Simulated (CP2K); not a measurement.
# AsH3 (arsine) at MP2/cc-pVTZ

What is the vertical singlet–triplet gap of AsH3 (arsine) at MP2/cc-pVTZ? 

Program for the calculation: CP2K 2026.2.

1 further run of the same task is left out (set aside as unsound or not needed).

### Step 1. The system as given

The species is AsH3 (4 atoms), meant as a singlet with charge 0. SMILES: `[AsH3]`. The coordinates come from a PBE0-D4/def2-TZVP relaxation.

Bond lengths: As1–H2 1.522 Å, As1–H3 1.522 Å, As1–H4 1.522 Å. Angles: H2–As1–H3 92.0°, H2–As1–H4 92.0°, H3–As1–H4 92.0°.

### Step 2. A single-point energy at MP2/cc-pVTZ

gas.inp reads:

```
&FORCE_EVAL
  METHOD Quickstep
  &DFT
    BASIS_SET_FILE_NAME ./cc_pvtz.basis
    POTENTIAL_FILE_NAME POTENTIAL
    &QS
      METHOD GAPW
      EPS_DEFAULT 1.0E-10
    &END
    &MGRID
      CUTOFF 280
      REL_CUTOFF 50
      NGRIDS 4
    &END
    &POISSON
      PERIODIC NONE
      POISSON_SOLVER MULTIPOLE
    &END
    &SCF
      SCF_GUESS ATOMIC
      EPS_SCF 1.0E-07
      MAX_SCF 150
      ADDED_MOS 10
      &DIAGONALIZATION
        ALGORITHM STANDARD
      &END
      &MIXING
        METHOD DIRECT_P_MIXING
        ALPHA 0.4
      &END
    &END
    &XC
      &XC_FUNCTIONAL NONE
      &END
      &HF
        FRACTION 1
        &SCREENING
          EPS_SCHWARZ 1.0E-10
        &END
        &MEMORY
          MAX_MEMORY 1050
        &END
      &END
      &WF_CORRELATION
        &MP2
          METHOD DIRECT_CANONICAL
        &END
        MEMORY 900
      &END
    &END
    &PRINT
      &MOMENTS
        PERIODIC F
        REFERENCE COM
        MAX_MOMENT 1
      &END
      &MO ON
        ENERGIES T
        OCCUPATION_NUMBERS T
        NDIGITS 6
        &EACH
          QS_SCF 0
        &END
        ADD_LAST NUMERIC
      &END
      &LOWDIN ON
      &END
      &HIRSHFELD OFF
      &END
    &END
  &END
  &SUBSYS
    &CELL
      ABC 9 8.3 8.8
      PERIODIC NONE
    &END
    &COORD
      As     4.351250     4.675200     3.911550
      H      4.916950     4.817900     5.316950
      H      3.499050     3.482100     4.318650
      H      5.500950     3.775100     3.483050
    &END
    &KIND As
      BASIS_SET cc-pVTZ
      POTENTIAL ALL
      LEBEDEV_GRID 194
      RADIAL_GRID 100
    &END
    &KIND H
      BASIS_SET cc-pVTZ
      POTENTIAL ALL
      LEBEDEV_GRID 194
      RADIAL_GRID 100
    &END
  &END
&END

&GLOBAL
  PROJECT_NAME gas
  RUN_TYPE ENERGY
  PRINT_LEVEL MEDIUM
&END
```

Started as:

```bash
$ OMP_NUM_THREADS=1 cp2k.psmp -i gas.inp -o gas.out
```

The program printed, shortened:

```text
CP2K| version string:                                       CP2K version 2026.2
[...]
 GLOBAL| Method name                                                        CP2K
[...]
 GLOBAL| Run type                                                         ENERGY
[...]
 DFT| Spin restricted Kohn-Sham (RKS) calculation                            RKS
 DFT| Multiplicity                                                             1
[...]
 DFT| Charge                                                                   0
[...]
 QS| Method:                                                                GAPW
[...]
 QS| Density cutoff [a.u.]:                                                140.0
[...]
 QS| Relative density cutoff [a.u.]:                                        25.0
[...]
                             - Atoms:                                          4
[...]
                             - Spherical basis functions:                     85
[...]
 Number of electrons:                                                         36
[...]
     1 P_Mix/Diag. 0.40E+00  100.4     0.73937993     -2235.9618110794 -2.24E+03
[...]
    16 DIIS/Diag.  0.66E-08    0.3     0.00000002     -2235.9740069452 -1.82E-12
  *** SCF run converged in    16 steps ***
[...]
  Overlap energy of the core charge distribution:               0.00000844085971
  Self energy of the core charge distribution:               -595.00301464921063
  Core Hamiltonian energy:                                  -1812.34275529646766
  Hartree energy:                                             121.85681915461889
  Exchange-correlation energy:                                  0.00000000000000
  Hartree-Fock Exchange energy:                               -82.52043825715950
[...]
                     Mulliken Population Analysis
 #  Atom  Element  Kind  Atomic population                           Net charge
       1     As       1         32.887994                              0.112006
       2     H        2          1.037828                             -0.037828
       3     H        2          1.036667                             -0.036667
       4     H        2          1.037511                             -0.037511
 # Total charge                             36.000000                 -0.000000
[...]
  Dipole moment [Debye]
    X=  0.1263667E+00 Y= -0.3014978E+00 Z=  0.2084003E+00  Total=      0.3876856
[...]
 ENERGY| Total FORCE_EVAL ( QS ) energy [hartree]          -2236.262856278558047
[...]
```

Wall time 3 min (1 thread of Arm Neoverse V1, shared host); peak memory 0.46 GiB.

### Step 3. The triplet at the same level

job.inp reads:

```
&FORCE_EVAL
 METHOD QS
 &DFT
  BASIS_SET_FILE_NAME ./cc_pvtz.basis
  POTENTIAL_FILE_NAME POTENTIAL
  MULTIPLICITY 3
  UKS T
  &QS
   METHOD GAPW
   EPS_DEFAULT 1.0E-10
  &END QS
  ! real-space grids
  &MGRID
   CUTOFF 280
   REL_CUTOFF 50
   NGRIDS 4
  &END MGRID
  &POISSON
   PERIODIC NONE
   POISSON_SOLVER MULTIPOLE
  &END POISSON
  ! SCF settings
  &SCF
   SCF_GUESS ATOMIC
   EPS_SCF 1.0E-06
   MAX_SCF 40
   &OT
    MINIMIZER DIIS
    PRECONDITIONER FULL_ALL
   &END OT
   &OUTER_SCF
    EPS_SCF 1.0E-06
    MAX_SCF 5
   &END OUTER_SCF
  &END SCF
  &XC
   &XC_FUNCTIONAL NONE
   &END XC_FUNCTIONAL
   &HF
    FRACTION 1
    &SCREENING
     EPS_SCHWARZ 1.0E-10
    &END SCREENING
    &MEMORY
     MAX_MEMORY 1050
    &END MEMORY
   &END HF
   &WF_CORRELATION
    &MP2
     METHOD DIRECT_CANONICAL
    &END MP2
    MEMORY 900
   &END WF_CORRELATION
  &END XC
  ! extra output
  &PRINT
   &MOMENTS
    PERIODIC F
    REFERENCE COM
    MAX_MOMENT 1
   &END MOMENTS
   &MO_CUBES
    NLUMO 1
    NHOMO -1
    WRITE_CUBE F
   &END MO_CUBES
   &LOWDIN ON
   &END LOWDIN
   &HIRSHFELD OFF
   &END HIRSHFELD
  &END PRINT
 &END DFT
 &SUBSYS
  &CELL
   ABC 9 8.3 8.8
   PERIODIC NONE
  &END CELL
  &COORD
   UNIT bohr
   As    -0.4078029     0.9214305    -0.6538452
   H      0.6612152     1.1910944     2.0019759
   H     -2.0182275    -1.3332018     0.1154623
   H      1.7648152    -0.7795120    -1.4635929
  &END COORD
  &TOPOLOGY
   &CENTER_COORDINATES
   &END CENTER_COORDINATES
  &END TOPOLOGY
  &KIND As
   BASIS_SET cc-pVTZ
   POTENTIAL ALL
   LEBEDEV_GRID 194
   RADIAL_GRID 100
  &END KIND
  &KIND H
   BASIS_SET cc-pVTZ
   POTENTIAL ALL
   LEBEDEV_GRID 194
   RADIAL_GRID 100
  &END KIND
 &END SUBSYS
&END FORCE_EVAL

&GLOBAL
 PROJECT_NAME job
 RUN_TYPE ENERGY
 PRINT_LEVEL MEDIUM
&END GLOBAL
```

Started as:

```bash
$ OMP_NUM_THREADS=1 cp2k.psmp -i job.inp -o job.out
```

The program printed, shortened:

```text
CP2K| version string:                                       CP2K version 2026.2
[...]
 GLOBAL| Method name                                                        CP2K
[...]
 GLOBAL| Run type                                                         ENERGY
[...]
 DFT| Spin unrestricted (spin-polarized) Kohn-Sham calculation               UKS
 DFT| Multiplicity                                                             3
[...]
 DFT| Charge                                                                   0
[...]
 QS| Method:                                                                GAPW
[...]
 QS| Density cutoff [a.u.]:                                                140.0
[...]
 QS| Relative density cutoff [a.u.]:                                        25.0
[...]
                             - Atoms:                                          4
[...]
                             - Spherical basis functions:                     85
[...]
 Number of electrons:                                                         19
[...]
     1 OT DIIS     0.15E+00  100.7     0.47922604     -2073.3983098602 -2.07E+03
[...]
    29 OT DIIS     0.15E+00    0.5     0.00000060     -2235.7735369161 -6.49E-09
  *** SCF run converged in    29 steps ***
[...]
  Overlap energy of the core charge distribution:               0.00000844085898
  Self energy of the core charge distribution:               -595.00301464921063
  Core Hamiltonian energy:                                  -1812.23243011521527
  Hartree energy:                                             121.88263589674330
  Exchange-correlation energy:                                  0.00000000000000
  Hartree-Fock Exchange energy:                               -82.54276637885735
[...]
                     Mulliken Population Analysis
 #  Atom  Element  Kind  Atomic population (alpha,beta) Net charge  Spin moment
       1     As       1        17.135974    15.692481     0.171545     1.443493
       2     H        2         0.800267     0.330708    -0.130975     0.469560
       3     H        2         0.533200     0.487361    -0.020561     0.045839
       4     H        2         0.530559     0.489450    -0.020008     0.041109
 # Total charge and spin       19.000000    17.000000    -0.000000     2.000000
[...]
 HOMO - LUMO gap [eV] :   11.525109
[...]
 ENERGY| Total FORCE_EVAL ( QS ) energy [hartree]          -2236.038886330694822
[...]
```

It took 5.9 min on 1 thread of Arm Neoverse V1, shared host; peak memory 0.48 GiB.

### Step 4. What came out

Level: MP2/cc-pVTZ.

```
                                                           quantity           value
                                              singlet: total energy  -2236.26286 Eh
   singlet: dipole moment (of the density that the program reports)          0.39 D
                       singlet: HOMO energy (Hartree–Fock orbitals)       -10.35 eV
                       singlet: LUMO energy (Hartree–Fock orbitals)         3.61 eV
                     singlet: HOMO–LUMO gap (Hartree–Fock orbitals)        13.97 eV
                                        singlet: correlation energy      -288.8 mEh
                                              triplet: total energy  -2236.03889 Eh
   triplet: dipole moment (of the density that the program reports)          0.19 D
triplet: HOMO energy (Hartree–Fock orbitals) (highest over α and β)        -4.47 eV
 triplet: LUMO energy (Hartree–Fock orbitals) (lowest over α and β)        -1.08 eV
                                        triplet: correlation energy      -265.3 mEh
                         triplet: ⟨S²⟩ of the reference determinant           2.018
                   vertical energy of the triplet above the singlet        6.095 eV
```

At this shape the triplet lies 6.09 eV (588 kJ/mol) above the singlet.
